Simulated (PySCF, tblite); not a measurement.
# C₇H₁₂OSSi: geometry, infrared bands and NMR shifts

Wanted: the infrared bands and NMR shifts of C₇H₁₂OSSi (`CC#CC(=O)C[SiH2]SCC`), by calculation.

Computed with tblite 0.8.0 and PySCF 2.14.0, with density-fitted response routines of our own, on a single molecule in the gas phase. Atoms are numbered from 0 throughout.

**1. The molecule as given**

22 atoms, charge 0, multiplicity 1; geometry from: force field or distance geometry start.

Bonds of the start (Å): C0–C1 1.48, C1–C2 1.19, C2–C3 1.45, C3–O4 1.27, C3–C5 1.48, C5–Si6 1.86, Si6–S7 2.16, S7–C8 1.83, C8–C9 1.51, C0–H10 1.09, C0–H11 1.09, C0–H12 1.12, C5–H13 1.10, C5–H14 1.14, Si6–H15 1.45, Si6–H16 1.49, C8–H17 1.10, C8–H18 1.12, C9–H19 1.10, C9–H20 1.13, C9–H21 1.10.

**2. Geometry optimisation with GFN2-xTB**

Job settings and geometry (Å):

```
{"job": {"kind": "relax", "xc": "GFN2-xTB", "basis": "xTB"}, "charge": 0, "multiplicity": 1}
C      4.942100    -1.196500     0.237900
C      3.749400    -0.380600    -0.080000
C      2.797900     0.294400    -0.324600
C      1.643300     1.103100    -0.662600
O      1.609500     1.615600    -1.820700
C      0.502300     1.358900     0.245400
Si    -0.626900    -0.101100     0.472600
S     -2.478400     0.687700     1.264100
C     -3.704200     0.658000    -0.091000
C     -3.950900    -0.792400    -0.440400
H      4.593300    -2.071300     0.791100
H      5.461000    -1.532400    -0.657700
H      5.691600    -0.625000     0.847500
H      0.771200     1.743100     1.236400
H     -0.138400     2.139100    -0.288600
H     -0.931000    -0.818200    -0.744500
H     -0.028900    -0.987200     1.505400
H     -3.354600     1.203000    -0.980300
H     -4.679800     1.110000     0.228100
H     -4.101900    -0.881000    -1.526300
H     -2.995300    -1.308300    -0.137200
H     -4.781600    -1.199300     0.154000
```

Launch:

```console
OMP_NUM_THREADS=1 python probes_run.py task.json out
```

The driver reads the jobs from task.json and runs them one after another.

The log of the run:

```text
step      E/eV     max force
  0    -818.29243    3.506
  1    -818.36196    5.286
  2    -818.58338    1.385
  3    -818.61755    1.649
  4    -818.67224    0.721
  5    -818.74575    0.664
  6    -818.77452    0.611
  7    -818.80612    0.316
  8    -818.82322    0.263
  9    -818.84182    0.279
 10    -818.85511    0.298
 11    -818.86683    0.230
 12    -818.87573    0.221
 13    -818.88378    0.220
 14    -818.89128    0.167
 15    -818.89786    0.175
 16    -818.90353    0.195
 17    -818.90891    0.192
 18    -818.91446    0.171
 19    -818.92095    0.207
 20    -818.92908    0.246
 21    -818.93889    0.258
 22    -818.94881    0.205
 23    -818.95638    0.170
 24    -818.96200    0.186
 25    -818.96747    0.159
 26    -818.97236    0.162
 27    -818.97630    0.138
 28    -818.97968    0.146
 29    -818.98313    0.156
 30    -818.98691    0.127
 31    -818.99062    0.146
 32    -818.99396    0.125
 33    -818.99700    0.153
 34    -818.99959    0.124
 35    -819.00142    0.082
 36    -819.00274    0.067
 37    -819.00404    0.087
 38    -819.00559    0.102
 39    -819.00734    0.099
 40    -819.00902    0.112
 41    -819.01048    0.084
 42    -819.01179    0.082
 43    -819.01293    0.114
 44    -819.01409    0.118
 45    -819.01538    0.108
 46    -819.01740    0.104
 47    -819.01856    0.081
 48    -819.01992    0.074
 49    -819.02080    0.074
 50    -819.02178    0.082
 51    -819.02273    0.080
 52    -819.02356    0.049
 53    -819.02410    0.047
 54    -819.02447    0.040
 55    -819.02482    0.039
 56    -819.02517    0.043
 57    -819.02548    0.041
 58    -819.02572    0.032
 59    -819.02593    0.031
 60    -819.02618    0.037
 61    -819.02641    0.030
 62    -819.02664    0.029
 63    -819.02683    0.030
 64    -819.02702    0.029
 65    -819.02722    0.034
 66    -819.02745    0.031
 67    -819.02767    0.035
 68    -819.02786    0.033
 69    -819.02804    0.029
 70    -819.02822    0.028
 71    -819.02840    0.027
 72    -819.02854    0.023
 73    -819.02862    0.018
 74    -819.02868    0.017
 75    -819.02874    0.018
 76    -819.02882    0.020
 77    -819.02894    0.027
 78    -819.02907    0.028
 79    -819.02920    0.024
 80    -819.02933    0.027
 81    -819.02947    0.030
 82    -819.02962    0.025
 83    -819.02976    0.028
 84    -819.02988    0.026
 85    -819.03002    0.029
 86    -819.03020    0.034
 87    -819.03044    0.039
 88    -819.03068    0.037
 89    -819.03089    0.038
 90    -819.03113    0.044
 91    -819.03153    0.069
 92    -819.03221    0.082
 93    -819.03305    0.066
 94    -819.03369    0.047
 95    -819.03420    0.060
 96    -819.03469    0.071
 97    -819.03551    0.096
 98    -819.03705    0.104
 99    -819.03868    0.070
100    -819.03939    0.055
101    -819.03998    0.058
102    -819.04043    0.099
103    -819.04099    0.059
104    -819.04155    0.108
105    -819.04150    0.254
106    -819.04202    0.045
107    -819.04229    0.062
108    -819.04276    0.128
109    -819.04330    0.106
110    -819.04412    0.088
111    -819.04506    0.118
112    -819.04603    0.159
113    -819.04712    0.125
114    -819.04783    0.080
115    -819.04857    0.125
116    -819.04928    0.117
117    -819.05017    0.052
118    -819.05060    0.057
119    -819.05110    0.086
120    -819.05164    0.077
121    -819.05210    0.049
122    -819.05252    0.039
123    -819.05294    0.053
124    -819.05338    0.043
125    -819.05379    0.041
126    -819.05419    0.044
127    -819.05451    0.047
128    -819.05488    0.048
129    -819.05531    0.049
130    -819.05581    0.060
131    -819.05625    0.070
132    -819.05662    0.042
133    -819.05695    0.041
134    -819.05727    0.050
135    -819.05756    0.068
136    -819.05778    0.067
137    -819.05794    0.037
138    -819.05808    0.023
139    -819.05822    0.039
140    -819.05835    0.044
141    -819.05849    0.040
142    -819.05868    0.032
143    -819.05895    0.038
144    -819.05927    0.038
145    -819.05958    0.043
146    -819.05984    0.038
147    -819.06008    0.031
148    -819.06033    0.031
149    -819.06061    0.037
150    -819.06091    0.035
151    -819.06122    0.040
152    -819.06147    0.057
153    -819.06173    0.038
154    -819.06196    0.038
155    -819.06215    0.034
156    -819.06225    0.023
157    -819.06233    0.023
158    -819.06238    0.016
159    -819.06243    0.016
160    -819.06248    0.019
161    -819.06254    0.024
162    -819.06262    0.021
163    -819.06274    0.027
164    -819.06290    0.035
165    -819.06312    0.036
166    -819.06337    0.039
167    -819.06360    0.042
168    -819.06386    0.038
169    -819.06414    0.067
170    -819.06463    0.071
171    -819.06506    0.064
172    -819.06572    0.073
173    -819.06683    0.118
174    -819.06730    0.142
175    -819.07032    0.167
176    -819.07308    0.139
177    -819.07828    0.218
178    -819.08074    0.268
179    -819.08557    0.208
180    -819.08757    0.281
181    -819.09103    0.118
182    -819.09398    0.096
183    -819.09437    0.196
184    -819.09639    0.125
185    -819.09722    0.066
186    -819.09857    0.079
187    -819.09970    0.103
188    -819.10032    0.064
189    -819.10116    0.053
190    -819.10232    0.050
191    -819.10319    0.078
192    -819.10403    0.068
193    -819.10472    0.060
194    -819.10524    0.069
195    -819.10587    0.090
196    -819.10657    0.059
197    -819.10716    0.044
198    -819.10742    0.042
199    -819.10765    0.044
200    -819.10786    0.028
201    -819.10806    0.025
202    -819.10825    0.033
203    -819.10846    0.036
204    -819.10869    0.034
205    -819.10890    0.029
206    -819.10908    0.029
207    -819.10922    0.028
208    -819.10936    0.023
209    -819.10953    0.027
210    -819.10971    0.027
211    -819.10989    0.028
212    -819.11005    0.030
213    -819.11019    0.030
214    -819.11033    0.024
215    -819.11047    0.030
216    -819.11059    0.027
217    -819.11070    0.041
218    -819.11081    0.031
219    -819.11093    0.029
220    -819.11109    0.024
221    -819.11127    0.034
222    -819.11150    0.036
223    -819.11175    0.036
224    -819.11197    0.029
225    -819.11211    0.021
226    -819.11221    0.027
227    -819.11229    0.021
228    -819.11240    0.017
229    -819.11248    0.016
230    -819.11256    0.020
231    -819.11262    0.019
232    -819.11268    0.013
233    -819.11272    0.014
234    -819.11277    0.015
235    -819.11282    0.016
236    -819.11287    0.018
237    -819.11294    0.020
238    -819.11302    0.022
239    -819.11310    0.019
240    -819.11316    0.018
241    -819.11322    0.020
242    -819.11328    0.022
243    -819.11335    0.023
244    -819.11344    0.024
245    -819.11355    0.027
246    -819.11373    0.038
247    -819.11402    0.047
248    -819.11443    0.044
249    -819.11491    0.043
250    -819.11538    0.040
251    -819.11579    0.054
252    -819.11569    0.106
253    -819.11618    0.044
254    -819.11630    0.050
255    -819.11647    0.017
256    -819.11656    0.040
257    -819.11663    0.027
258    -819.11672    0.016
259    -819.11681    0.017
260    -819.11686    0.013
261    -819.11688    0.013
262    -819.11691    0.009
```

The steps of the relaxation: (not every step is listed)

| step | energy from step 0 (eV) | largest force (eV/Å) |
| --- | --- | --- |
| 0 | 0.0000 | 3.5056 |
| 1 | -0.0695 | 5.2857 |
| 2 | -0.2910 | 1.3847 |
| 3 | -0.3251 | 1.6486 |
| 4 | -0.3798 | 0.7207 |
| 5 | -0.4533 | 0.6640 |
| 6 | -0.4821 | 0.6106 |
| 7 | -0.5137 | 0.3163 |
| 8 | -0.5308 | 0.2635 |
| 32 | -0.7015 | 0.1250 |
| 56 | -0.7327 | 0.0428 |
| 80 | -0.7369 | 0.0274 |
| 104 | -0.7491 | 0.1083 |
| 128 | -0.7625 | 0.0482 |
| 152 | -0.7690 | 0.0566 |
| 176 | -0.7807 | 0.1386 |
| 200 | -0.8154 | 0.0277 |
| 224 | -0.8195 | 0.0294 |
| 248 | -0.8220 | 0.0441 |
| 257 | -0.8242 | 0.0271 |
| 258 | -0.8243 | 0.0158 |
| 259 | -0.8244 | 0.0167 |
| 260 | -0.8244 | 0.0127 |
| 261 | -0.8245 | 0.0127 |
| 262 | -0.8245 | 0.0090 |

Close pairs (by a distance rule), those that changed most:

| bond | before (Å) | after (Å) | change (Å) |
| --- | --- | --- | --- |
| C3–O4 | 1.267 | 1.213 | -0.054 |
| C5–H14 | 1.142 | 1.090 | -0.052 |
| C5–Si6 | 1.860 | 1.901 | +0.041 |
| C9–H20 | 1.127 | 1.088 | -0.040 |
| C0–C1 | 1.480 | 1.441 | -0.039 |
| C0–H12 | 1.122 | 1.090 | -0.033 |
| C8–H18 | 1.122 | 1.089 | -0.032 |
| Si6–H16 | 1.486 | 1.465 | -0.021 |

The end geometry stands in the next job.

**3. Infrared spectrum with GFN2-xTB**

Job settings and geometry (Å):

```
{"job": {"kind": "ir", "xc": "GFN2-xTB", "basis": "xTB"}, "charge": 0, "multiplicity": 1}
C      5.008139    -1.075736     0.781664
C      3.880743    -0.419456     0.169793
C      2.926730     0.129129    -0.320123
C      1.824357     0.808872    -0.932314
O      1.739143     0.978839    -2.130024
C      0.770302     1.259692     0.026846
Si    -0.849489     0.441833    -0.538687
S     -2.274893     0.905018     0.994012
C     -3.841997     0.498984     0.146068
C     -4.032400    -0.990730    -0.052249
H      4.661784    -1.824028     1.494223
H      5.620198    -1.558933     0.020824
H      5.612855    -0.339998     1.311830
H      1.028540     1.022320     1.057159
H      0.654467     2.340099    -0.060665
H     -1.345661     0.994736    -1.793317
H     -0.670964    -1.009266    -0.633581
H     -3.852793     1.033277    -0.802771
H     -4.618289     0.906178     0.792538
H     -5.021378    -1.183180    -0.464154
H     -3.286394    -1.387381    -0.737071
H     -3.943412    -1.510882     0.898424
```

The log of the run:

```text
mode    cm-1     km/mol
  1     -21.0      5.59
  2      25.6      1.05
  3      27.1      3.06
  4      34.4      0.10
  5      56.4      1.72
  6      87.1      7.55
  7      99.8      4.36
  8     131.5      0.92
  9     151.7      0.88
 10     187.5      2.07
 11     234.0      0.08
 12     272.9      1.21
 13     321.8      2.19
 14     324.3      1.45
 15     377.2      4.49
 16     453.3     48.49
 17     517.1     52.42
 18     558.2     18.27
 19     574.1     10.60
 20     607.3     12.63
 21     680.9      2.83
 22     698.3    263.77
 23     744.8    223.71
 24     770.7     65.71
 25     776.5    161.27
 26     793.9     19.17
 27     816.5     80.06
 28    1004.0     60.54
 29    1013.2    149.33
 30    1018.8      4.97
 31    1025.4     34.26
 32    1035.1      3.90
 33    1067.5      2.51
 34    1082.9      1.74
 35    1162.2    118.47
 36    1228.7      0.75
 37    1252.5    216.52
 38    1260.6     12.82
 39    1381.3      4.87
 40    1404.5      7.57
 41    1431.4      4.17
 42    1439.4      9.14
 43    1441.7      7.86
 44    1453.5      0.78
 45    1486.7      7.22
 46    1495.5      1.65
 47    1703.5    334.78
 48    2244.6    258.35
 49    2309.4    170.64
 50    2346.5    325.89
 51    2986.0     25.84
 52    2987.1      8.81
 53    3004.1      3.70
 54    3004.5     11.70
 55    3008.2     11.51
 56    3010.9     20.79
 57    3013.6     15.93
 58    3023.4     32.92
 59    3038.9     28.82
 60    3045.0     12.32
```

Which atoms move in the most intense modes:

| cm⁻¹ | km/mol | atoms |
| --- | --- | --- |
| 698 | 263.8 | H16 32 %, H15 25 %, C3 11 %, C5 11 % |
| 745 | 223.7 | H16 24 %, C5 17 %, C3 14 %, Si6 13 % |
| 776 | 161.3 | C5 25 %, Si6 19 %, H15 17 %, H16 14 % |
| 1252 | 216.5 | C3 37 %, C2 14 %, C1 13 % |
| 1704 | 334.8 | C3 62 %, O4 37 % |
| 2245 | 258.4 | H16 94 % |
| 2309 | 170.6 | H15 95 % |
| 2346 | 325.9 | C1 51 %, C2 48 % |

**4. Shielding tensors: PBE0/pcSseg-1**

Settings changed since step 3:

```diff
@@ -1,2 +1,2 @@
-{"job": {"kind": "ir", "xc": "GFN2-xTB", "basis": "xTB"}, "charge": 0, "multiplicity": 1}
+{"job": {"kind": "nmr", "xc": "PBE0", "basis": "pcSseg-1"}, "charge": 0, "multiplicity": 1}
 C      5.008139    -1.075736     0.781664
```

With the program's defaults for keys left out, this is: GIAO PBE0/pcSseg-1 NMR shielding, non-relativistic, gas phase.

The log of the run:

```text
coarse grid: 19376 points
cycle   1  E = -1035.8674250658  dE =  1.259e+00  |g| = 8.497e-01  |ddm| = 4.576e+00
cycle   2  E = -1035.4643753836  dE =  4.030e-01  |g| = 1.658e+00  |ddm| = 3.220e+00
cycle   3  E = -1036.0066994024  dE = -5.423e-01  |g| = 2.508e-01  |ddm| = 2.506e+00
cycle   4  E = -1036.0213125144  dE = -1.461e-02  |g| = 6.285e-02  |ddm| = 3.347e-01
cycle   5  E = -1036.0221493485  dE = -8.368e-04  |g| = 2.025e-02  |ddm| = 7.680e-02
cycle   6  E = -1036.0222134663  dE = -6.412e-05  |g| = 1.238e-02  |ddm| = 2.460e-02
cycle   7  E = -1036.0222504917  dE = -3.703e-05  |g| = 2.561e-03  |ddm| = 9.878e-03
cycle   8  E = -1036.0222519213  dE = -1.430e-06  |g| = 5.738e-04  |ddm| = 3.252e-03
final grid: 177800 points
cycle   9  E = -1036.0946002138  dE = -2.629e-05  |g| = 1.354e-02  |ddm| = 4.858e-02
cycle  10  E = -1036.0945168813  dE =  8.333e-05  |g| = 2.459e-02  |ddm| = 3.608e-02
cycle  11  E = -1036.0946370500  dE = -1.202e-04  |g| = 3.478e-03  |ddm| = 2.623e-02
cycle  12  E = -1036.0946395436  dE = -2.494e-06  |g| = 3.179e-04  |ddm| = 3.518e-03
cycle  13  E = -1036.0946395668  dE = -2.312e-08  |g| = 1.409e-04  |ddm| = 5.285e-04
cycle  14  E = -1036.0946395716  dE = -4.847e-09  |g| = 4.026e-05  |ddm| = 1.567e-04
cycle  15  E = -1036.0946395719  dE = -2.876e-10  |g| = 2.226e-05  |ddm| = 4.918e-05
converged SCF energy = -1036.0946395719

GIAO shielding tensors (ppm)
atom      isotropic    diamagn.    paramagn.     s11        s22        s33       span
  0 C      181.738     255.470     -73.731    173.906    175.919    195.390     21.483
  1 C       87.490     269.626    -182.136     12.523     37.260    212.687    200.164
  2 C      100.665     256.690    -156.025      4.464     21.181    276.351    271.887
  3 C       -3.596     250.927    -254.523   -100.350    -13.455    103.016    203.366
  4 O     -333.692     400.670    -734.361   -917.352   -456.402    372.678   1290.029
  5 C      150.873     259.306    -108.433    121.198    136.935    194.486     73.288
  6 Si     372.247     882.156    -509.909    328.536    367.742    420.464     91.929
  7 S      647.130    1062.016    -414.886    497.611    572.708    871.070    373.459
  8 C      156.318     252.769     -96.451    139.795    154.913    174.245     34.450
  9 C      166.079     247.751     -81.672    148.169    164.708    185.360     37.191
 10 H       29.531      32.810      -3.279     24.478     28.091     36.024     11.546
 11 H       29.445      25.586       3.859     24.285     27.593     36.457     12.172
 12 H       29.504      26.260       3.244     24.640     27.610     36.262     11.621
 13 H       29.049      34.596      -5.547     25.089     29.193     32.864      7.774
 14 H       29.074      32.283      -3.209     25.981     28.554     32.687      6.706
 15 H       26.842      31.713      -4.871     22.795     26.042     31.688      8.893
 16 H       26.768      32.005      -5.236     22.461     26.899     30.945      8.484
 17 H       29.180      31.348      -2.168     23.575     28.533     35.431     11.857
 18 H       29.091      29.933      -0.842     22.605     27.728     36.940     14.336
 19 H       30.345      25.961       4.384     25.446     27.048     38.542     13.097
 20 H       30.425      30.843      -0.419     25.424     30.982     34.867      9.443
 21 H       30.452      29.813       0.639     26.565     28.844     35.947      9.382
```

Run time: 96 s. Hardware: 1 thread of Arm Neoverse N1, shared host; peak memory 1.1 GiB.

Shifts follow as δ = σ(reference) − σ, with reference shieldings (ppm) from runs at the same level and on the same kind of geometry: 1H TMS 31.72, 13C TMS 186.9, 29Si TMS 349.2, 17O H2O 336.1, 33S CS2 504. The references are single molecules in the gas phase, so shifts against H2O, NH3 or PH3 are not on the usual liquid scales. Atoms listed in one row are averaged.

```csv
atoms,environment,σ (ppm),δ (ppm),δ scaled to CDCl3
C3,carbonyl carbon of an ynone,-3.6,190.5,184.0
C1,alkyne carbon,87.5,99.4,95.1
C2,alkyne carbon,100.7,86.3,82.3
C5,"sp3 CH2 bonded to Si, α to a carbonyl",150.9,36.1,33.3
C8,sp3 CH2 bonded to S,156.3,30.6,23.5
C9,methyl carbon,166.1,20.8,18.4
C0,propargylic methyl carbon,181.7,5.2,3.1
"H15, H16","hydrogen on a silicon bonded to C, S",26.80,4.91,–
"H13, H14","hydrogen on an sp3 CH2 bonded to Si, α to a carbonyl",29.06,2.66,2.61
"H17, H18",hydrogen on an sp3 CH2 bonded to S,29.14,2.58,2.54
"H10, H11, H12",hydrogen on a propargylic methyl carbon,29.49,2.22,2.20
"H19, H20, H21",hydrogen on a methyl carbon,30.41,1.31,1.34
O4,ketone oxygen,-333.7,669.8,–
Si6,"silicon bonded to C, S, 2 H",372.2,-23.1,–
S7,"sulfur bonded to C, Si",647,-143,–
```

The scaled column applies a straight-line fit of computed shieldings to shifts measured in CDCl3, with any fitted terms for Cl, Br or S neighbours (root-mean-square error 0.16 ppm for H, 1.9 ppm for C).

Charges from the same density, by scheme (e):

| atoms | Mulliken | IAO | Hirshfeld | ESP fit |
| --- | --- | --- | --- | --- |
| C0 | -0.19 | -0.44 | -0.09 | -0.58 |
| C1 | -0.21 | 0.02 | 0.00 | 0.36 |
| C2 | 0.03 | -0.12 | -0.07 | -0.64 |
| C3 | 0.14 | 0.37 | 0.16 | 0.92 |
| O4 | -0.35 | -0.41 | -0.23 | -0.52 |
| C5 | -0.53 | -0.58 | -0.16 | -0.70 |
| Si6 | 0.61 | 0.71 | 0.32 | 0.47 |
| S7 | -0.30 | -0.21 | -0.11 | -0.38 |
| C8 | -0.37 | -0.32 | -0.06 | 0.04 |
| C9 | -0.27 | -0.42 | -0.12 | -0.14 |

Mayer bond orders: C0–C1 1.23, C1–C2 2.39, C2–C3 0.97, C3–O4 1.96, C3–C5 1.01, C5–Si6 0.87, Si6–S7 0.96, S7–C8 1.00, C8–C9 1.02.

**5. Outcome**

| quantity | value |
| --- | --- |
| strongest single infrared mode (GFN2-xTB) | 1704 cm⁻¹, 335 km/mol |
| zero-point energy (GFN2-xTB) | 104.0 kcal/mol |
| 13C shifts against TMS (PBE0/pcSseg-1) | 190.5, 99.4, 86.3, 36.1, 30.6, 20.8, 5.2 ppm |
| 1H shifts against TMS (PBE0/pcSseg-1) | 4.91, 2.66, 2.58, 2.22, 1.31 ppm |
| 17O shifts against H2O (PBE0/pcSseg-1) | 669.8 ppm |
| 29Si shifts against TMS (PBE0/pcSseg-1) | -23.1 ppm |
| 33S shifts against CS2 (PBE0/pcSseg-1) | -143 ppm |

What this shows: The optimisation took 262 steps and gained 0.824 eV; among the bonded pairs, C3–O4 changed most, from 1.267 to 1.213 Å. The lowest mode is imaginary (21i cm⁻¹), so the xTB geometry is not a minimum. The strongest single mode, at 1704 cm⁻¹, moves mainly C3 and O4. Unscaled tight-binding wavenumbers are off by several per cent, some by more. Its intensities can rank the bands wrongly. At PBE0/pcSseg-1: The widest tensor belongs to O4: span 1290 ppm, with a paramagnetic part of -734 ppm.
